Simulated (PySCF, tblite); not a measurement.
# Si3NH9: changes of charge, electronic excitations, EPR parameters, part 4 of 4

tblite 0.8.0 and PySCF 2.14.0. Atoms count from 0. Earlier steps stand in the parts before.

### Step 33. Single point (Si3NH9): M06-2X/def2-SVP

Geometry: PBE0-D3(BJ)/def2-SVP.

The job: settings as JSON, then the geometry in Å.

```
{"job": {"kind": "sp", "xc": "M06-2X", "basis": "def2-SVP", "grid": 0}, "charge": 0, "multiplicity": 1}
Si     0.322796     1.642089    -0.438982
N     -0.000113    -0.002685     0.077354
Si    -1.627892    -0.467797     0.534007
Si     1.305758    -1.170759     0.152726
H     -0.467399     1.999477    -1.655882
H     -0.003105     2.630315     0.633531
H      1.780734     1.725086    -0.756551
H     -2.487871     0.745492     0.385162
H     -2.157128    -1.555753    -0.342705
H     -1.686337    -0.941337     1.950151
H      0.709441    -2.475169     0.572413
H      1.967518    -1.336209    -1.176512
H      2.349063    -0.768564     1.144249
```

Log:

```text
final grid: 11520 points
cycle   1  E = -927.9375471160  dE = -1.011e-01  |g| = 3.717e-01  |ddm| = 3.162e+00
cycle   2  E = -927.9421345965  dE = -4.587e-03  |g| = 3.690e-01  |ddm| = 5.752e-01
cycle   3  E = -927.9731604490  dE = -3.103e-02  |g| = 5.850e-02  |ddm| = 3.369e-01
cycle   4  E = -927.9740951192  dE = -9.347e-04  |g| = 1.063e-02  |ddm| = 8.933e-02
cycle   5  E = -927.9741392578  dE = -4.414e-05  |g| = 8.124e-04  |ddm| = 2.018e-02
cycle   6  E = -927.9741395924  dE = -3.346e-07  |g| = 1.657e-04  |ddm| = 1.941e-03
cycle   7  E = -927.9741396088  dE = -1.638e-08  |g| = 4.169e-05  |ddm| = 4.142e-04
cycle   8  E = -927.9741396099  dE = -1.163e-09  |g| = 1.409e-05  |ddm| = 1.104e-04
converged SCF energy = -927.9741396099
```

Wall time 1.5 s (1 thread of Arm Neoverse V1, shared host); peak memory 0.61 GiB.

A normal end doesn't make this result sound: grid level 0 is too coarse.

### Step 34. Single point (Si₃NH₉+ (doublet)): M06-2X/def2-SVP

Geometry: PBE0-D3(BJ)/def2-SVP, that of another charge or spin state.

Settings changed since step 33:

```diff
@@ -1,2 +1,2 @@
-{"job": {"kind": "sp", "xc": "M06-2X", "basis": "def2-SVP", "grid": 0}, "charge": 0, "multiplicity": 1}
+{"job": {"kind": "sp", "xc": "M06-2X", "basis": "def2-SVP", "grid": 0}, "charge": 1, "multiplicity": 2}
 Si     0.322796     1.642089    -0.438982
```

Log:

```text
final grid: 11520 points
cycle   1  E = -927.5487132098  dE =  2.896e-02  |g| = 3.868e-01  |ddm| = 6.087e-01
cycle   2  E = -927.4794257375  dE =  6.929e-02  |g| = 5.333e-01  |ddm| = 7.236e-01
cycle   3  E = -927.6274782291  dE = -1.481e-01  |g| = 1.916e-02  |ddm| = 4.389e-01
cycle   4  E = -927.6281478971  dE = -6.697e-04  |g| = 9.896e-03  |ddm| = 4.379e-02
cycle   5  E = -927.6283454650  dE = -1.976e-04  |g| = 6.007e-03  |ddm| = 1.922e-02
cycle   6  E = -927.6284284348  dE = -8.297e-05  |g| = 2.180e-03  |ddm| = 1.628e-02
cycle   7  E = -927.6284432503  dE = -1.482e-05  |g| = 4.607e-04  |ddm| = 8.307e-03
cycle   8  E = -927.6284439350  dE = -6.846e-07  |g| = 1.407e-04  |ddm| = 1.850e-03
cycle   9  E = -927.6284439897  dE = -5.476e-08  |g| = 4.058e-05  |ddm| = 5.572e-04
cycle  10  E = -927.6284439935  dE = -3.767e-09  |g| = 1.545e-05  |ddm| = 1.073e-04
converged SCF energy = -927.6284439935
```

Run time: 3.1 s. Hardware: 1 thread of Arm Neoverse V1, shared host; peak memory 0.61 GiB.

A normal end doesn't make this result sound: grid level 0 is too coarse.

### Step 35. Single point (Si3NH9): M06-2X/def2-SVP

Geometry: PBE0-D3(BJ)/def2-SVP, that of another charge or spin state.

The job: settings as JSON, then the geometry in Å.

```
{"job": {"kind": "sp", "xc": "M06-2X", "basis": "def2-SVP", "grid": 0}, "charge": 0, "multiplicity": 1}
Si     0.391027     1.704451    -0.467996
N     -0.001058     0.000753     0.079123
Si    -1.718425    -0.440144     0.539683
Si     1.324595    -1.260355     0.168580
H     -0.484653     1.896017    -1.656310
H     -0.027733     2.547018     0.685175
H      1.843369     1.731611    -0.759081
H     -2.527702     0.790182     0.378600
H     -2.060951    -1.536629    -0.406842
H     -1.591320    -0.922032     1.942087
H      0.679848    -2.522351     0.600270
H      1.882404    -1.285233    -1.210628
H      2.279128    -0.683741     1.154996
```

Log:

```text
final grid: 11520 points
cycle   1  E = -927.9048719864  dE = -2.744e-01  |g| = 4.305e-01  |ddm| = 3.136e+00
cycle   2  E = -927.8903802434  dE =  1.449e-02  |g| = 5.119e-01  |ddm| = 8.124e-01
cycle   3  E = -927.9537514218  dE = -6.337e-02  |g| = 5.263e-02  |ddm| = 5.022e-01
cycle   4  E = -927.9545301694  dE = -7.787e-04  |g| = 9.213e-03  |ddm| = 8.341e-02
cycle   5  E = -927.9545621127  dE = -3.194e-05  |g| = 1.090e-03  |ddm| = 1.792e-02
cycle   6  E = -927.9545626191  dE = -5.064e-07  |g| = 2.080e-04  |ddm| = 2.244e-03
cycle   7  E = -927.9545626423  dE = -2.322e-08  |g| = 4.245e-05  |ddm| = 5.178e-04
cycle   8  E = -927.9545626438  dE = -1.417e-09  |g| = 1.282e-05  |ddm| = 1.303e-04
converged SCF energy = -927.9545626438
```

It took 1.6 s on 1 thread of Arm Neoverse V1, shared host; peak memory 0.61 GiB.

The run ended normally, but its values are not to be used for the molecule: grid level 0 is too coarse.

### Step 36. Single point (Si3NH9+ (doublet), [SiH3][N+]([SiH3])[SiH3]): M06-2X/def2-SVP

Geometry: PBE0-D3(BJ)/def2-SVP.

Settings changed since step 35:

```diff
@@ -1,2 +1,2 @@
-{"job": {"kind": "sp", "xc": "M06-2X", "basis": "def2-SVP", "grid": 0}, "charge": 0, "multiplicity": 1}
+{"job": {"kind": "sp", "xc": "M06-2X", "basis": "def2-SVP", "grid": 0}, "charge": 1, "multiplicity": 2}
 Si     0.391027     1.704451    -0.467996
```

Log:

```text
final grid: 11520 points
cycle   1  E = -927.5281763251  dE =  4.681e-02  |g| = 4.783e-01  |ddm| = 7.381e-01
cycle   2  E = -927.4387140592  dE =  8.946e-02  |g| = 6.265e-01  |ddm| = 8.976e-01
cycle   3  E = -927.6471937881  dE = -2.085e-01  |g| = 2.193e-02  |ddm| = 5.567e-01
cycle   4  E = -927.6484164380  dE = -1.223e-03  |g| = 1.158e-02  |ddm| = 5.755e-02
cycle   5  E = -927.6487309236  dE = -3.145e-04  |g| = 5.894e-03  |ddm| = 2.391e-02
cycle   6  E = -927.6488230740  dE = -9.215e-05  |g| = 1.022e-03  |ddm| = 2.099e-02
cycle   7  E = -927.6488249123  dE = -1.838e-06  |g| = 3.824e-04  |ddm| = 2.570e-03
cycle   8  E = -927.6488254197  dE = -5.073e-07  |g| = 1.192e-04  |ddm| = 1.600e-03
cycle   9  E = -927.6488254750  dE = -5.532e-08  |g| = 5.707e-05  |ddm| = 4.214e-04
cycle  10  E = -927.6488254906  dE = -1.565e-08  |g| = 2.800e-05  |ddm| = 2.065e-04
cycle  11  E = -927.6488254951  dE = -4.518e-09  |g| = 8.939e-06  |ddm| = 1.409e-04
converged SCF energy = -927.6488254951
```

Wall time 3.3 s (1 thread of Arm Neoverse V1, shared host); peak memory 0.61 GiB.

A normal end doesn't make this result sound: grid level 0 is too coarse.

### Step 37. Changes of charge: M06-2X/def2-SVP

This step combines the energies above: geometries from PBE0-D3(BJ)/def2-SVP, zero-point and thermal terms from PBE0-D3(BJ)/def2-SVP.

The job: settings as JSON, then the geometry in Å.

```
{"job": {"kind": "rx", "dirs": [1], "geom": {"xc": "PBE0", "basis": "def2-SVP", "d3": "d3bj", "grid": 1}, "hess": 1, "level": {"xc": "M06-2X", "basis": "def2-SVP", "grid": 0}}, "charge": 0, "multiplicity": 1}
Si     0.322796     1.642089    -0.438982
N     -0.000113    -0.002685     0.077354
Si    -1.627892    -0.467797     0.534007
Si     1.305758    -1.170759     0.152726
H     -0.467399     1.999477    -1.655882
H     -0.003105     2.630315     0.633531
H      1.780734     1.725086    -0.756551
H     -2.487871     0.745492     0.385162
H     -2.157128    -1.555753    -0.342705
H     -1.686337    -0.941337     1.950151
H      0.709441    -2.475169     0.572413
H      1.967518    -1.336209    -1.176512
H      2.349063    -0.768564     1.144249
```

Output (the driver's rows laid out field by field):

```text
ionisation and electron attachment, M06-2X/def2-SVP // PBE0-D3(BJ)/def2-SVP

row 1
  change                  oxidation
  charge                  1
  multiplicity            2
  vertical_ev             9.4069
  vertical_s2             0.759
  formula                 H9NSi3
  smiles                  [SiH3][N+]([SiH3])[SiH3]
  kept                    yes
  pieces                  1
  adiabatic_electronic_ev 8.8522
  adiabatic_ev            8.7935
  free_energy_ev          8.7729
  s2                      0.756
  bonds_moved             1 2 1.753 1.832; 1 3 1.754 1.832; 0 1 1.754 1.832; 2 7 1.495 1.481
  spin_on                 1 N 0.895
  charge_moved            1 N 0.415
  vertical_back_ev        8.3195
  relaxation_parent_ev    0.5327
  relaxation_ion_ev       0.5546
  reorganisation_ev       1.0873
```

It took 9.7 s on 1 thread of Arm Neoverse V1, shared host; peak memory 0.61 GiB.

What is wrong: the input is at fault (the grid is far too coarse), so its values are no properties of the molecule.

### Step 38. Summary of results

This closing draws on all 4 parts.

| quantity | value |
| --- | --- |
| strongest single infrared mode (GFN2-xTB) | 806 cm⁻¹, 959 km/mol |
| zero-point energy (GFN2-xTB) | 48.5 kcal/mol |
| rotational constants (main isotopes) | 3.06, 3.04, 1.61 GHz |
| ionisation energy (wB97X-D3(BJ)/ma-def2-TZVP) | vertical 9.72 eV, adiabatic 9.23 eV |
| lowest singlet (PBE0/def2-SVPD) | 5.83 eV (213 nm), f = 0.001 |
| brightest single state of those computed | state 2, 6.98 eV, f = 0.073 |
| ionisation energy (CAM-B3LYP-D3(BJ)/6-31G) | vertical 9.02 eV, adiabatic 8.33 eV |
| ionisation energy (TPSSh-D3(BJ)/6-31G) | vertical 8.86 eV, adiabatic 8.20 eV |
| ionisation energy (HF/ma-def2-TZVP) | vertical 8.62 eV, adiabatic 7.91 eV |
| runs | 0 failed, 5 ended on unsound input |

The lowest mode is imaginary (56i cm⁻¹), so the xTB geometry is not a minimum. The strongest single mode, at 806 cm⁻¹, has its largest shares on H5, H4, H10 and H12 (the list is cut at 4 atoms). Unscaled tight-binding wavenumbers are off by several per cent, some by more. Its intensities can rank the bands wrongly. Relaxing lowered the energy by 0.149 eV in 13 steps; the close pair that moved most is Si0–H6, from 1.461 to 1.494 Å (PBE0/def2-SVP). At wB97X-D3(BJ)/ma-def2-TZVP, relaxation with the zero-point term after oxidation moves the energy taken up from 9.72 eV (vertical) to 9.23 eV (adiabatic, with zero-point energy). The lowest singlet, at 5.83 eV, is HOMO→LUMO 0.99 and is weak; of the 6 states computed, the strongest absorption comes from state 2 at 6.98 eV.
